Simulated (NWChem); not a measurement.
Ionisation of triethylamine (C$_{6}$H$_{15}$N)

```
N
C 1 1.4491
H 2 1.1032 1 106.75
H 2 1.1155 3 105.21 1 -119.84
C 1 1.4491 2 112.00 3 -47.91
H 5 1.1032 1 106.75 2 47.91
H 5 1.1155 6 105.21 1 119.84
C 1 1.4517 2 115.20 3 177.84
H 8 1.1016 1 108.02 2 -170.07
H 8 1.1016 9 104.85 1 -115.01
C 2 1.5192 3 108.41 4 -116.73
H 11 1.1004 2 110.08 3 51.86
H 11 1.1006 12 107.06 2 -122.83
H 11 1.1010 12 108.34 13 -116.32
C 5 1.5192 6 108.41 7 116.73
H 15 1.1004 5 110.08 6 -51.86
H 15 1.1006 16 107.06 5 122.83
H 15 1.1010 16 108.34 17 116.32
C 8 1.5288 9 109.23 10 -116.97
H 19 1.1010 8 110.29 9 57.08
H 19 1.1014 20 107.36 8 122.30
H 19 1.1014 20 107.36 21 115.39
```
Charge 0, spin multiplicity 1.

All runs are NWChem calculations. Structure: optimised with PBE0/def2-SVP, held to Cs symmetry and with no frequency check, so it may be a saddle point. It is one conformer; others weren't searched.

Basis set: def2-SVP. −ε marks an orbital energy of the parent.

B3LYP has NWChem's definition, with VWN1-RPA local correlation.

Problem. For the first vertical ionisation energy, −ε(HOMO) of HF gives 9.22 eV and −ε(HOMO) of PBE gives 4.36 eV. What do −ε(HOMO) of B3LYP, −ε(HOMO) of M06-2X, G0W0@PBE give?

Solution. −ε(HOMO) of B3LYP: 5.51 eV; −ε(HOMO) of M06-2X: 7.08 eV; G0W0@PBE: 6.92 eV.
